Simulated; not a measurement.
# Ba3Ge: a trial structure relaxed, part 2 of 3

Where does Ba3Ge go from the start given, A15 type (Pm-3n, No. 223)?

DFT PBE, scalar-relativistic, plane waves, PAW. Earlier steps stand in the parts before.

### Step 3. The relaxation (candidate A)

File input.yaml:

```yaml
crystal:
  lattice:
    - [6.4709122235, 0.0, 0.0]
    - [0.0, 6.4709122235, 0.0]
    - [0.0, 0.0, 6.4709122235]
  atoms:
    - { symbol: Ba, position: [0.0, 0.5, 0.25] }
    - { symbol: Ba, position: [0.0, 0.5, 0.75] }
    - { symbol: Ba, position: [0.25, 0.0, 0.5] }
    - { symbol: Ba, position: [0.75, 0.0, 0.5] }
    - { symbol: Ba, position: [0.5, 0.75, 0.0] }
    - { symbol: Ba, position: [0.5, 0.25, 0.0] }
    - { symbol: Ge, position: [0.0, 0.0, 0.0] }
    - { symbol: Ge, position: [0.5, 0.5, 0.5] }
basis:
  ecutwfc: 420
kpoints:
  mp_grid: { grid: [6, 6, 6] }
hamiltonian:
  xc: pbe
scf:
  occupations: { method: gaussian, width: 0.1 }
output:
  forces: true
  stress: true
  eigenvalues: true
relax:
  adjacent_minimum: "off"
  f_tol: 0.01
  max_steps: 80
  cell: { stress_tol: 0.05 }
```

The run is started by

```
$ dft run input.yaml --threads 1 --pin off --max-ram 2560MiB --backend cpu --events-out ev --progress --plain --runs-dir out
```

The program printed:

```text
Warning: RAYON_NUM_THREADS=1 ignored (pool sized by the plan → 1); use --threads N
Engine: dft, aarch64-unknown-linux-gnu
Pseudopotentials: kind: paw
Pseudopotential: Ba, paw, valence charge 10, recommended cutoff 420 eV (normal), Ba.paw
Pseudopotential: Ge, paw, valence charge 14, recommended cutoff 420 eV (normal), Ge.paw
Functional definition: PBE
  parameter kappa = 0.804
  parameter beta = 0.06672455060314922
  exchange = pbe_x(kappa = kappa, mu = beta*pi^2/3)
  correlation = pbe_c(beta = beta)
Crystal: 8 atoms, lattice volume = 270.955 Å³
Basis set: ecut = 420 eV, 5257 PW (Γ), exchange–correlation on 90×90×90 points (8 copies of the dense FFT grid, shifted against one another)
Bands: 53, of which v1, the nominal top of the filled ones, is band 44 counted from 1 (43 counted from 0)
Symmetry: 48 space group operations
Space group: Pm-3n (ITA 223), of the structure as read, at distance tolerance 6.5e-5 Å
k-points: 20 of 216
Non-local potential: Ba, projectors of the file, l = 0: 3, l = 1: 2, l = 2: 2, l = 3: 2
Non-local potential: Ge, projectors of the file, l = 0: 2, l = 1: 2, l = 2: 3, l = 3: 1
PAW form: soft (Blöchl's): semilocal exchange-correlation on the pseudo side does not see the compensation charge
PAW one-centre angular grid: Ba, 194 points (default); XC on 64 Gauss nodes
PAW one-centre angular grid: Ge, 590 points (default); XC on 64 Gauss nodes
Initial density: superposition of atomic densities (neutral atoms: chi_scale 0, normalization atom), corrected by the library's trained network
Initial wavefunctions: pseudopotential atomic-orbital guess
Functional: x = pbe(κ = 0.804, μ = 0.2195149727645171), c = pbe(β = 0.06672455060314922)
SCF iter   1: F=—  HF=-44287.270787 eV  |F-HF|=—  |Δ(HF+E_count)|=         —  Δρ=4.43e-3  dr2=1.06e-1  ethr=1.77e-3  ⟨swp⟩=13.7  Hψ=6703  notcnv=0
preconditioner: auto → Kerker (q_TF=auto, 2.262 Å⁻¹)  [metal: Δε(μ)=0.032 eV  Ē_g=10.584 eV  σ=0.100 eV  W_gap=0.18  n_scr=56 (ndim 8)  ℏωp=16.9 eV  f_vac=0.000  D(μ)=9.08/eV (n_scr^D=80)]
SCF iter   2: F=—  HF=-44287.260973 eV  |F-HF|=—  |Δ(HF+E_count)|=   9.81e-3  Δρ=2.87e-3  dr2=4.34e-2  ethr=1.20e-4  ⟨swp⟩=1.2  Hψ=1225  notcnv=0  defer=1
SCF iter   3: F=—  HF=-44287.256940 eV  |F-HF|=—  |Δ(HF+E_count)|=   4.03e-3  Δρ=6.25e-4  dr2=1.25e-3  ethr=4.94e-5  ⟨swp⟩=2.4  Hψ=1530  notcnv=0  defer=1
SCF iter   4: F=—  HF=-44287.257040 eV  |F-HF|=—  |Δ(HF+E_count)|=   1.00e-4  Δρ=2.98e-4  dr2=3.16e-4  ethr=1.42e-6  ⟨swp⟩=2.1  Hψ=1757  notcnv=0  defer=1
SCF iter   5: F=—  HF=-44287.257056 eV  |F-HF|=—  |Δ(HF+E_count)|=   1.60e-5  Δρ=1.16e-4  dr2=1.15e-4  ethr=3.59e-7  ⟨swp⟩=2.0  Hψ=1792  notcnv=0  defer=1
SCF iter   6: F=—  HF=-44287.257032 eV  |F-HF|=—  |Δ(HF+E_count)|=   2.43e-5  Δρ=2.14e-5  dr2=1.77e-6  ethr=1.31e-7  ⟨swp⟩=2.0  Hψ=1219  notcnv=0  defer=1
SCF iter   7: F=—  HF=-44287.256980 eV  |F-HF|=—  |Δ(HF+E_count)|=   5.15e-5  Δρ=5.34e-6  dr2=1.11e-7  ethr=2.01e-9  ⟨swp⟩=2.0  Hψ=1849  notcnv=0  defer=1
SCF iter   8: F=-44287.256980 eV  HF=-44287.256980 eV  |F-HF|=9.02e-10  |Δ(HF+E_count)|=   1.49e-8  Δρ=9.11e-7  dr2=2.29e-9  ethr=1.14e-10  ⟨swp⟩=9.9  Hψ=4742  notcnv=0
SCF 1 converged in 8 iterations: F = -44287.256980 eV  dr2 = 2.29e-9
relax step   1: F+E_penalty+E_count = -44287.25698018 eV  Δ(F+E_penalty+E_count) = +0.000e0 eV  max|allowed force component| = 1.438e-17 eV/Å  Δτ_max = 0.0000 Å  P = +3.878 GPa  Ω = 270.955 Å³  (8 SCF iters, dr2 threshold 1.00e-7 eV, accepted)
Crystal: 8 atoms, lattice volume = 302.605 Å³
Basis set: ecut = 420 eV, 5887 PW (Γ), exchange–correlation on 90×90×90 points (8 copies of the dense FFT grid, shifted against one another)
Initial density: handed on by an earlier stage of this run
Initial wavefunctions: those handed on with the density
iter 1 solved again at ethr=2.39e-4 eV; its pass at ethr=3.10e-3 eV (dr2=2.11e-1 eV) is discarded
SCF iter   1: F=—  HF=-44287.778520 eV  |F-HF|=—  |Δ(HF+E_count)|=         —  Δρ=5.33e-3  dr2=2.23e-1  ethr=2.39e-4  ⟨swp⟩=1.6  Hψ=5323  notcnv=0
preconditioner: auto → Kerker (q_TF=auto, 2.221 Å⁻¹)  [metal: Δε(μ)=0.019 eV  Ē_g=10.590 eV  σ=0.100 eV  W_gap=0.11  n_scr=56 (ndim 8)  ℏωp=16.0 eV  f_vac=0.000  D(μ)=9.18/eV (n_scr^D=80)]
SCF iter   2: F=—  HF=-44287.732161 eV  |F-HF|=—  |Δ(HF+E_count)|=   4.64e-2  Δρ=2.83e-3  dr2=5.34e-2  ethr=2.39e-4  ⟨swp⟩=2.0  Hψ=1440  notcnv=0
SCF iter   3: F=—  HF=-44287.717579 eV  |F-HF|=—  |Δ(HF+E_count)|=   1.46e-2  Δρ=1.10e-3  dr2=3.32e-3  ethr=6.07e-5  ⟨swp⟩=2.3  Hψ=1892  notcnv=0
SCF iter   4: F=—  HF=-44287.715016 eV  |F-HF|=—  |Δ(HF+E_count)|=   2.56e-3  Δρ=3.02e-4  dr2=4.44e-4  ethr=3.77e-6  ⟨swp⟩=2.5  Hψ=1948  notcnv=0
SCF iter   5: F=—  HF=-44287.714917 eV  |F-HF|=—  |Δ(HF+E_count)|=   9.84e-5  Δρ=8.67e-5  dr2=3.21e-5  ethr=5.05e-7  ⟨swp⟩=2.0  Hψ=1892  notcnv=0
SCF iter   6: F=—  HF=-44287.714913 eV  |F-HF|=—  |Δ(HF+E_count)|=   4.64e-6  Δρ=2.00e-5  dr2=1.92e-6  ethr=3.65e-8  ⟨swp⟩=2.0  Hψ=1920  notcnv=0
SCF iter   7: F=-44287.714913 eV  HF=-44287.714913 eV  |F-HF|=3.35e-8  |Δ(HF+E_count)|=   3.57e-7  Δρ=5.72e-6  dr2=1.94e-7  ethr=9.09e-10  ⟨swp⟩=9.7  Hψ=5924  notcnv=0
SCF 2 converged in 7 iterations: F = -44287.714913 eV  dr2 = 1.94e-7
relax step   2: F+E_penalty+E_count = -44287.71491308 eV  Δ(F+E_penalty+E_count) = -4.579e-1 eV  max|allowed force component| = 1.503e-17 eV/Å  Δτ_max = 0.0000 Å  P = +0.997 GPa  Ω = 302.605 Å³  energy of the carried Pulay correction = -9.969e-4 eV  (7 SCF iters, dr2 threshold 8.00e-7 eV, accepted)
Crystal: 8 atoms, lattice volume = 315.341 Å³
Basis set: ecut = 420 eV, 6187 PW (Γ), exchange–correlation on 90×90×90 points (8 copies of the dense FFT grid, shifted against one another)
iter 1 solved again at ethr=3.46e-5 eV; its pass at ethr=3.10e-3 eV (dr2=3.05e-2 eV) is discarded
SCF iter   1: F=—  HF=-44287.769869 eV  |F-HF|=—  |Δ(HF+E_count)|=         —  Δρ=1.90e-3  dr2=3.24e-2  ethr=3.46e-5  ⟨swp⟩=2.1  Hψ=5899  notcnv=0
preconditioner: auto → Kerker (q_TF=auto, 2.206 Å⁻¹)  [metal: Δε(μ)=0.048 eV  Ē_g=10.599 eV  σ=0.100 eV  W_gap=0.25  n_scr=56 (ndim 8)  ℏωp=15.6 eV  f_vac=0.000  D(μ)=9.50/eV (n_scr^D=80)]
SCF iter   2: F=—  HF=-44287.763325 eV  |F-HF|=—  |Δ(HF+E_count)|=   6.54e-3  Δρ=9.91e-4  dr2=7.55e-3  ethr=3.46e-5  ⟨swp⟩=2.0  Hψ=1303  notcnv=0
SCF iter   3: F=—  HF=-44287.761522 eV  |F-HF|=—  |Δ(HF+E_count)|=   1.80e-3  Δρ=2.39e-4  dr2=1.76e-4  ethr=8.58e-6  ⟨swp⟩=2.6  Hψ=1916  notcnv=0
SCF iter   4: F=—  HF=-44287.761380 eV  |F-HF|=—  |Δ(HF+E_count)|=   1.42e-4  Δρ=8.63e-5  dr2=4.43e-5  ethr=2.00e-7  ⟨swp⟩=2.1  Hψ=1911  notcnv=0
SCF iter   5: F=—  HF=-44287.761383 eV  |F-HF|=—  |Δ(HF+E_count)|=   3.02e-6  Δρ=2.93e-5  dr2=5.51e-6  ethr=5.04e-8  ⟨swp⟩=2.0  Hψ=1896  notcnv=0
SCF iter   6: F=-44287.761382 eV  HF=-44287.761383 eV  |F-HF|=2.33e-7  |Δ(HF+E_count)|=   3.72e-7  Δρ=8.61e-6  dr2=3.64e-7  ethr=9.09e-10  ⟨swp⟩=10.5  Hψ=6293  notcnv=0
SCF 3 converged in 6 iterations: F = -44287.761382 eV  dr2 = 3.64e-7
relax step   3: F+E_penalty+E_count = -44287.76138235 eV  Δ(F+E_penalty+E_count) = -4.647e-2 eV  max|allowed force component| = 1.511e-17 eV/Å  Δτ_max = 0.0000 Å  P = +0.213 GPa  Ω = 315.341 Å³  energy of the carried Pulay correction = -1.368e-3 eV  (6 SCF iters, dr2 threshold 8.00e-7 eV, accepted)
Crystal: 8 atoms, lattice volume = 318.981 Å³
Basis set: ecut = 420 eV, 6235 PW (Γ), exchange–correlation on 90×90×90 points (8 copies of the dense FFT grid, shifted against one another)
iter 1 solved again at ethr=2.98e-6 eV; its pass at ethr=3.10e-3 eV (dr2=2.62e-3 eV) is discarded
SCF iter   1: F=—  HF=-44287.764595 eV  |F-HF|=—  |Δ(HF+E_count)|=         —  Δρ=5.28e-4  dr2=2.61e-3  ethr=2.98e-6  ⟨swp⟩=3.2  Hψ=5841  notcnv=0
preconditioner: auto → Kerker (q_TF=auto, 2.201 Å⁻¹)  [metal: Δε(μ)=0.017 eV  Ē_g=10.567 eV  σ=0.100 eV  W_gap=0.10  n_scr=56 (ndim 8)  ℏωp=15.6 eV  f_vac=0.000  D(μ)=9.49/eV (n_scr^D=80)]
SCF iter   2: F=—  HF=-44287.764084 eV  |F-HF|=—  |Δ(HF+E_count)|=   5.11e-4  Δρ=2.72e-4  dr2=5.99e-4  ethr=2.96e-6  ⟨swp⟩=2.0  Hψ=1272  notcnv=0
SCF iter   3: F=—  HF=-44287.763952 eV  |F-HF|=—  |Δ(HF+E_count)|=   1.32e-4  Δρ=5.51e-5  dr2=1.02e-5  ethr=6.80e-7  ⟨swp⟩=3.0  Hψ=2040  notcnv=0
SCF iter   4: F=—  HF=-44287.763882 eV  |F-HF|=—  |Δ(HF+E_count)|=   6.94e-5  Δρ=2.35e-5  dr2=3.30e-6  ethr=1.16e-8  ⟨swp⟩=2.0  Hψ=1879  notcnv=0
SCF iter   5: F=—  HF=-44287.763883 eV  |F-HF|=—  |Δ(HF+E_count)|=   4.81e-7  Δρ=9.51e-6  dr2=5.04e-7  ethr=3.75e-9  ⟨swp⟩=2.0  Hψ=1855  notcnv=0
SCF iter   6: F=-44287.763883 eV  HF=-44287.763883 eV  |F-HF|=2.32e-8  |Δ(HF+E_count)|=   8.58e-9  Δρ=2.48e-6  dr2=3.24e-8  ethr=1.29e-10  ⟨swp⟩=8.9  Hψ=6010  notcnv=0
SCF 4 converged in 6 iterations: F = -44287.763883 eV  dr2 = 3.24e-8
relax step   4: F+E_penalty+E_count = -44287.76388290 eV  Δ(F+E_penalty+E_count) = -2.501e-3 eV  max|allowed force component| = 1.156e-17 eV/Å  Δτ_max = 0.0000 Å  P = +0.018 GPa  Ω = 318.981 Å³  energy of the carried Pulay correction = -1.471e-3 eV  (6 SCF iters, dr2 threshold 1.13e-7 eV, accepted)
Basis set: ecut = 420 eV, 6235 PW (Γ), exchange–correlation on 96×96×96 points (8 copies of the dense FFT grid, shifted against one another)
Initial wavefunctions: pseudopotential atomic-orbital guess (no wavefunctions were taken with the density)
iter 1 solved again at ethr=2.29e-7 eV; its pass at ethr=3.10e-3 eV (dr2=2.01e-4 eV) is discarded
SCF iter   1: F=—  HF=-44287.710572 eV  |F-HF|=—  |Δ(HF+E_count)|=         —  Δρ=1.33e-3  dr2=1.91e-4  ethr=2.29e-7  ⟨swp⟩=4.3  Hψ=9027  notcnv=0
preconditioner: auto → Kerker (q_TF=auto, 2.201 Å⁻¹)  [metal: Δε(μ)=0.015 eV  Ē_g=10.565 eV  σ=0.100 eV  W_gap=0.09  n_scr=56 (ndim 8)  ℏωp=15.6 eV  f_vac=0.000  D(μ)=9.38/eV (n_scr^D=80)]
SCF iter   2: F=—  HF=-44287.753494 eV  |F-HF|=—  |Δ(HF+E_count)|=   4.29e-2  Δρ=6.73e-4  dr2=3.42e-5  ethr=2.17e-7  ⟨swp⟩=2.0  Hψ=1594  notcnv=0
SCF iter   3: F=—  HF=-44287.766707 eV  |F-HF|=—  |Δ(HF+E_count)|=   1.32e-2  Δρ=1.71e-4  dr2=5.07e-6  ethr=3.89e-8  ⟨swp⟩=2.0  Hψ=1828  notcnv=0
SCF iter   4: F=—  HF=-44287.767510 eV  |F-HF|=—  |Δ(HF+E_count)|=   8.03e-4  Δρ=2.84e-5  dr2=1.42e-6  ethr=5.76e-9  ⟨swp⟩=2.0  Hψ=1684  notcnv=0
SCF iter   5: F=—  HF=-44287.767525 eV  |F-HF|=—  |Δ(HF+E_count)|=   1.53e-5  Δρ=6.95e-6  dr2=3.11e-7  ethr=1.61e-9  ⟨swp⟩=2.0  Hψ=1786  notcnv=0
SCF iter   6: F=—  HF=-44287.767525 eV  |F-HF|=—  |Δ(HF+E_count)|=   1.55e-7  Δρ=3.03e-6  dr2=3.70e-8  ethr=3.53e-10  ⟨swp⟩=2.0  Hψ=1830  notcnv=0
SCF iter   7: F=—  HF=-44287.767525 eV  |F-HF|=—  |Δ(HF+E_count)|=   9.99e-9  Δρ=4.98e-7  dr2=1.26e-9  ethr=4.21e-11  ⟨swp⟩=2.0  Hψ=1813  notcnv=0
SCF iter   8: F=-44287.767525 eV  HF=-44287.767525 eV  |F-HF|=3.64e-11  |Δ(HF+E_count)|=  1.96e-10  Δρ=1.22e-7  dr2=7.81e-11  ethr=1.00e-12  ⟨swp⟩=5.1  Hψ=5465  notcnv=0
SCF 5 converged in 8 iterations: F = -44287.767525 eV  dr2 = 7.81e-11
relax step   5: F+E_penalty+E_count = -44287.76752499 eV  Δ(F+E_penalty+E_count) = -3.642e-3 eV  max|allowed force component| = 1.395e-17 eV/Å  Δτ_max = 0.0000 Å  P = +0.044 GPa  Ω = 318.981 Å³  stress off target by 4.40e-2 GPa  SCF on the basis re-selected at this cell (its energy is not comparable with the rows above)  (8 SCF iters)
basis re-selected at this cell: Δ(F+E_penalty+E_count) = -3.642e-3 eV, ΔP = +0.026 GPa vs the last step (what re-selecting the basis moved, of the pressure what is left beyond the Pulay correction that the steps carried, after the strain that the cell walked since its last selection, with what the two solves' SCF thresholds leave and, on support functions, any second-order correction that the steps lacked; it is no measure of the basis error at this ecutwfc). The dense FFT grid was sized anew with the basis: this SCF ran on 48×48×48 points, the steps before it on 45×45×45, so part of this shift can come from that change (see relax.cell in the input reference). This SCF's stress stands 4.40e-2 GPa from its target on what of the cell is left free (relax.cell.stress_tol is 5.00e-2 GPa) and its largest allowed force component is 1.40e-17 eV/Å (relax.f_tol is 1.00e-2 eV/Å): within both
SCF converged after 8 iterations
Free energy (F): -44287.767525 eV
Harris-Foulkes:  -44287.767525 eV  (|F-HF|=3.64e-11)
Internal energy: -44287.720176 eV  (E = F + TS)
E sigma→0 (E₀):  -44287.743851 eV
Entropy (-TS):   -0.047349 eV (-5.919 meV/atom)
Fermi energy:    8.639825 eV
--- Per-component energies (eV) ---
  E_band       = -604.269847
  E_kinetic    = 1232.493889
  E_local      = -7152.034713  (includes V_loc(G=0)·N_el)
  E_nonlocal   = 1177.422277
  E_hartree    = 2957.357455
  E_xc         = -1157.215443
  E_vxc        = -940.601643  (∫ρ·V_xc dr)
  E_paw        = -35392.913990  (= ΣΔE_a)
  E_vpaw       = -836.264510  (= ΣTr[D̂ρ^β])
  E_aug_tail   = 0.000596  (compensation charges beyond the density's cutoff)
  E_ewald      = -5952.830246
  E_smearing   = -0.047349  (= −TS)
  E_closure    = -0.000000  (closes the sum)
  Σ components = -44287.767525   (vs F -44287.767525, Δ=0.00e0)
--- Forces (eV/Å), atoms counted from 1 ---
  atom   1  Ba     0.00000000    -0.00000000    -0.00000000
  atom   2  Ba     0.00000000     0.00000000     0.00000000
  atom   3  Ba     0.00000000     0.00000000     0.00000000
  atom   4  Ba    -0.00000000     0.00000000    -0.00000000
  atom   5  Ba    -0.00000000    -0.00000000    -0.00000000
  atom   6  Ba     0.00000000     0.00000000     0.00000000
  atom   7  Ge    -0.00000000    -0.00000000    -0.00000000
  atom   8  Ge     0.00000000    -0.00000000    -0.00000000
  max |Σ_I F_I| component: 8.96e-18 eV/Å
--- Stress (GPa, compression-positive) ---
        0.043973       0.000000       0.000000
        0.000000       0.043973      -0.000000
        0.000000      -0.000000       0.043973
  P = ⅓ Tr σ = 0.0440 GPa (0.440 kbar)
--- Band table (eV; the first three rows and the last of 20) ---
  k-point 0: bands = ["-20.1190", "-20.0262", "-20.0262", "-19.7799", "-19.7799", "-19.7799", "-15.2312", "-15.2312", "-15.2311", "-15.2311", "-15.2311", "-15.2310", "-15.2310", "-15.2310", "-15.2310", "-15.2310", "-6.4086", "-6.4086", "-6.2077", "-5.5661", "-5.5661", "-5.5661", "-5.0521", "-5.0521", "-5.0521", "-5.0012", "-5.0012", "-5.0012", "-4.8823", "-4.8823", "-4.8823", "-4.2623", "-4.2623", "-4.2623", "1.2040", "1.4160", "7.1647", "7.1647", "7.1647", "7.3353", "7.3353", "7.3353", "7.8028", "8.2560", "8.2560", "8.7827", "8.7827", "8.7827", "9.2444", "9.2722", "9.8555", "9.8555", "9.8555"]
  k-point 1: bands = ["-20.1096", "-20.0310", "-20.0139", "-19.7989", "-19.7799", "-19.7799", "-15.2312", "-15.2312", "-15.2311", "-15.2311", "-15.2311", "-15.2310", "-15.2310", "-15.2310", "-15.2310", "-15.2310", "-6.4040", "-6.3560", "-6.1587", "-5.5625", "-5.5625", "-5.5229", "-5.0944", "-5.0944", "-5.0410", "-5.0385", "-4.9495", "-4.9495", "-4.8959", "-4.8959", "-4.8940", "-4.4309", "-4.2628", "-4.2628", "1.2466", "1.4187", "6.9040", "7.2147", "7.2147", "7.2566", "7.3935", "7.3935", "8.0452", "8.2727", "8.5809", "8.7742", "8.7742", "8.7850", "9.3289", "9.4024", "9.7954", "9.7954", "9.8411"]
  k-point 2: bands = ["-20.0878", "-20.0444", "-19.9755", "-19.8494", "-19.7799", "-19.7799", "-15.2312", "-15.2312", "-15.2311", "-15.2311", "-15.2311", "-15.2310", "-15.2310", "-15.2310", "-15.2310", "-15.2310", "-6.3902", "-6.3433", "-5.8734", "-5.5562", "-5.5562", "-5.4129", "-5.1393", "-5.1267", "-5.1267", "-5.0106", "-4.9308", "-4.9308", "-4.9258", "-4.8899", "-4.8899", "-4.8613", "-4.2640", "-4.2640", "1.3356", "1.4213", "6.6020", "7.0842", "7.3164", "7.3164", "7.5238", "7.5238", "8.1215", "8.8186", "8.8222", "8.8222", "8.8525", "8.9341", "9.4763", "9.5418", "9.5418", "9.7810", "9.8848"]
  k-point 19: bands = ["-19.9224", "-19.9224", "-19.9224", "-19.9224", "-19.9224", "-19.9224", "-15.2312", "-15.2312", "-15.2312", "-15.2312", "-15.2310", "-15.2310", "-15.2310", "-15.2310", "-15.2310", "-15.2310", "-5.4896", "-5.4896", "-5.4816", "-5.4816", "-5.4816", "-5.4816", "-5.4816", "-5.4816", "-5.0512", "-5.0512", "-5.0512", "-5.0512", "-5.0512", "-5.0512", "-4.9535", "-4.9535", "-4.9535", "-4.9535", "1.5634", "1.5634", "7.3254", "7.3254", "7.3254", "7.3254", "7.3254", "7.3254", "8.8523", "8.8523", "8.8523", "8.8523", "8.8523", "8.8523", "10.1439", "10.1439", "10.1439", "10.1439", "10.4970"]
--- Relaxed structure (4 steps of the walk, 4 accepted, 1 SCFs on fresh bases) ---
  F+E_penalty+E_count = -44287.76752499 eV   max|allowed force component| = 1.395e-17 eV/Å   (the final SCF, on the basis selected at the relaxed cell)
  cell:  # Å, volume = 318.9810 Å³
    - [6.832635853621609, 1.0271626370065259e-33, 8.9876730738071e-34]
    - [1.79753461476142e-33, 6.832635853621609, -3.2098832406453924e-35]
    - [4.49383653690355e-34, -1.2839532962581572e-34, 6.832635853621609]
  atoms:
    - { symbol: Ba, position: [-2.903382665200256e-34, 0.5, 0.25] }
    - { symbol: Ba, position: [-2.8464146496121103e-34, 0.5, 0.7499999999999999] }
    - { symbol: Ba, position: [0.25, -1.166487938233456e-35, 0.5] }
    - { symbol: Ba, position: [0.7499999999999999, 5.8235263281841e-34, 0.5] }
    - { symbol: Ba, position: [0.5, 0.7499999999999999, 1.7129158428544412e-35] }
    - { symbol: Ba, position: [0.5, 0.25, 1.7129158428544422e-35] }
    - { symbol: Ge, position: [1.5920525784901378e-34, -1.511783869451399e-34, -2.2554683722653534e-35] }
    - { symbol: Ge, position: [0.5, 0.5, 0.5] }
```

It took 3.6 min on 1 thread of Arm Neoverse N1, shared host; peak memory 0.64 GiB.

Relaxation path:

| step | energy from step 1 (eV/cell) | largest force component (eV/Å) | pressure (GPa) | volume (Å³) |
| --- | --- | --- | --- | --- |
| 1 | 0.0000 | 0.0000 | 3.88 | 270.95 |
| 2 | -0.4579 | 0.0000 | 1.00 | 302.61 |
| 3 | -0.5044 | 0.0000 | 0.21 | 315.34 |
| 4 | -0.5069 | 0.0000 | 0.02 | 318.98 |
| 5 | -0.5105 | 0.0000 | 0.04 | 318.98 |

Step 1 is the start. Step 5 repeats the geometry before it on a plane-wave basis chosen anew for that cell, so its energy need not be comparable with the rows above.

|  | before | after | change |
| --- | --- | --- | --- |
| a (Å) | 6.471 | 6.833 | +5.6 % |
| b (Å) | 6.471 | 6.833 | +5.6 % |
| c (Å) | 6.471 | 6.833 | +5.6 % |
| volume (Å³/atom) | 33.87 | 39.87 | +17.7 % |
| shortest distance (Å) | 3.235 | 3.416 | +5.6 % |
| space group (0.01 Å) | Pm-3n | Pm-3n | same |

The run keeps the 48 symmetry operations of the start, so it could not have lowered the symmetry.

### Step 4. Changed: dispersion d4

input.yaml, as its differences from that of step 3:

```diff
@@ -2,5 +2,5 @@
   lattice:
-    - [6.4709122235, 0.0, 0.0]
-    - [0.0, 6.4709122235, 0.0]
-    - [0.0, 0.0, 6.4709122235]
+    - [6.8326358536, 0.0, 0.0]
+    - [0.0, 6.8326358536, 0.0]
+    - [0.0, 0.0, 6.8326358536]
   atoms:
@@ -20,2 +20,3 @@
   xc: pbe
+  dispersion: d4
 scf:
@@ -24,8 +25,3 @@
   forces: true
+  eigenvalues: true
   stress: true
-  eigenvalues: true
-relax:
-  adjacent_minimum: "off"
-  f_tol: 0.01
-  max_steps: 80
-  cell: { stress_tol: 0.05 }
```

The run is started by

```
$ dft run input.yaml --threads 1 --pin off --max-ram 2560MiB --backend cpu --events-out ev --progress --plain --runs-dir out
```

The program printed, cut to the lines that bear on the results:

```text
Warning: RAYON_NUM_THREADS=1 ignored (pool sized by the plan → 1); use --threads N
[...]
[... 4 set-up lines as earlier in the session ...]
[...]
Crystal: 8 atoms, lattice volume = 318.981 Å³
[...]
  atom   5  Ba    -0.00000000    -0.00000000     0.00000000
  atom   6  Ba     0.00000000     0.00000000     0.00000000
  atom   7  Ge     0.00000000     0.00000000     0.00000000
  atom   8  Ge     0.00000000    -0.00000000     0.00000000
[...]
--- Stress (GPa, compression-positive) ---
       -0.700848      -0.000000      -0.000000
        0.000000      -0.700848       0.000000
        0.000000       0.000000      -0.700848
  P = ⅓ Tr σ = -0.7008 GPa (-7.008 kbar)
--- Band table (eV; the first three rows and the last of 20) ---
[...]
```

It took 45 s on 1 thread of Arm Neoverse N1, shared host; peak memory 0.62 GiB.

```tsv
run	ending	energy change	pressure (GPa)	gap (eV)	force (eV/Å)	cycles	time
step 3	converged	0	0.0	0.00	0.00	-	3.6 min
variant	converged	-191.2 meV/atom (offset of the dispersion model)	-0.7	0.00	0.00	8	45 s
```

Changing the dispersion term moves the energy by -191.2 meV/atom, and the pressure goes from 0.0 to -0.7 GPa. The dispersion term adds attraction between atoms and pulls the pressure down.

(Continued in part 3 of 3.)
